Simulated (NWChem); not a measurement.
```
                 SMILES           formula  geometry optimised at
-  --------------------  ----------------  ---------------------
A  [NH]=[Ti]([NH2])[OH]           TiN2H4O    PBE-D3(BJ)/def2-SVP
B          C=CC#C[SiH3]            C4H6Si          PBE0/def2-SVP
C             C(=C)=CBr            C3H3Br    PBE-D3(BJ)/def2-SVP
D               CO[Si]O  CH4O2Si, singlet          PBE0/def2-SVP
```

Rank by dipole moment, lowest first, as NWChem gives it at LC-BLYP (range parameter 0.33 per bohr)/6-31G*. Flexible species stand in one conformer each, which need not be the lowest.

A (0.66 D), B (1.08 D), C (1.87 D), D (2.20 D)
